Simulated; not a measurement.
# ScAg2: one candidate structure

Where does ScAg2 go from the start given, 2H molybdenite type (P6_3/mmc, No. 194)?

Computed with an electronic-structure code (DFT PBE, scalar-relativistic, plane waves, PAW, unless a step's input says otherwise).

## Step 1: Starting point

Symmetry: P6_3/mmc, No. 194, hexagonal system. The conventional cell has a = 3.181 Å, b = 3.181 Å, c = 12.373 Å, α = 90.00°, β = 90.00°, γ = 120.00°. Sc (site symmetry -6m2) has 6 Ag at 2.38 Å as nearest neighbours. Around Ag (site symmetry 3m) lie 3 Sc at 2.38 Å.

Coordinates:

```cif
data_structure
_symmetry_space_group_name_H-M 'P 1'
_symmetry_Int_Tables_number 1
_cell_length_a 3.1810
_cell_length_b 3.1810
_cell_length_c 12.3727
_cell_angle_alpha 90.000
_cell_angle_beta 90.000
_cell_angle_gamma 120.000
_cell_volume 108.42
loop_
_atom_site_label
_atom_site_type_symbol
_atom_site_fract_x
_atom_site_fract_y
_atom_site_fract_z
_atom_site_occupancy
Sc1 Sc 0.33333 0.66667 0.25000 1
Sc2 Sc 0.66667 0.33333 0.75000 1
Ag1 Ag 0.33333 0.66667 0.62750 1
Ag2 Ag 0.66667 0.33333 0.12750 1
Ag3 Ag 0.33333 0.66667 0.87250 1
Ag4 Ag 0.66667 0.33333 0.37250 1
```

## Step 2: Quick check of gap, pressure and forces

input.yaml

```yaml
crystal:
  lattice:
    - [3.1809699319, 0.0, 0.0]
    - [-1.590484966, 2.7548007697, 0.0]
    - [0.0, 0.0, 12.3726686166]
  atoms:
    - { symbol: Sc, position: [0.3333333333, 0.6666666667, 0.25] }
    - { symbol: Sc, position: [0.6666666667, 0.3333333333, 0.75] }
    - { symbol: Ag, position: [0.3333333333, 0.6666666667, 0.6275] }
    - { symbol: Ag, position: [0.6666666667, 0.3333333333, 0.1275] }
    - { symbol: Ag, position: [0.3333333333, 0.6666666667, 0.8725] }
    - { symbol: Ag, position: [0.6666666667, 0.3333333333, 0.3725] }
basis:
  ecutwfc: 420
kpoints:
  mp_grid: { grid: [6, 6, 2] }
hamiltonian:
  xc: pbe
scf:
  occupations: { method: gaussian, width: 0.1 }
  lower_state_search: "off"
output:
  forces: true
  stress: true
  eigenvalues: true
```

Command:

```bash
$ dft run input.yaml --threads 1 --pin off --max-ram 2560MiB --backend cpu --events-out ev --progress --plain --runs-dir out
```

The log of the run, shortened:

```text
Warning: RAYON_NUM_THREADS=1 ignored (pool sized by the plan → 1); use --threads N
[...]
Pseudopotentials: kind: paw
Pseudopotential: Sc, paw, valence charge 11, recommended cutoff 420 eV (normal), Sc.paw
Pseudopotential: Ag, paw, valence charge 19, recommended cutoff 420 eV (normal), Ag.paw
Functional definition: PBE
[...]
Crystal: 6 atoms, lattice volume = 108.421 Å³
Basis set: ecut = 420 eV, 2105 PW (Γ), exchange–correlation on 48×48×180 points (8 copies of the dense FFT grid, shifted against one another)
Bands: 59, of which v1, the nominal top of the filled ones, is band 49 counted from 1 (48 counted from 0)
Symmetry: 24 space group operations
Space group: P63/mmc (ITA 194), of the structure as read, at distance tolerance 4.8e-5 Å
[...]
SCF converged after 8 iterations
Free energy (F): -34626.269124 eV
[...]
E sigma→0 (E₀):  -34626.253044 eV
Entropy (-TS):   -0.032161 eV (-5.360 meV/atom)
Fermi energy:    15.842693 eV
[...]
--- Forces (eV/Å), atoms counted from 1 ---
  atom   1  Sc     0.00000000    -0.00000000     0.00000000
  atom   2  Sc    -0.00000000     0.00000000     0.00000000
  atom   3  Ag    -0.00000000    -0.00000000    -6.31285211
  atom   4  Ag     0.00000000     0.00000000    -6.31285211
  atom   5  Ag    -0.00000000    -0.00000000     6.31285211
  atom   6  Ag     0.00000000     0.00000000     6.31285211
[...]
--- Stress (GPa, compression-positive) ---
       40.995148      -0.000000       0.000000
       -0.000000      40.995148      -0.000000
        0.000000      -0.000000      52.485520
  P = ⅓ Tr σ = 44.8253 GPa (448.253 kbar)
--- Band table (eV; the first three rows and the last of 14) ---
[...]
```

Run time: 2.5 s. Hardware: 1 thread of Intel Xeon 6975P-C (Granite Rapids), shared host; peak memory 0.45 GiB.

From the probe: pressure 44.8 GPa, largest force 6.31 eV/Å, gap on this mesh none (metal). Stress or forces are large, so a loose relaxation on a coarse mesh comes first.

(Part 1 of 3 ends here.)
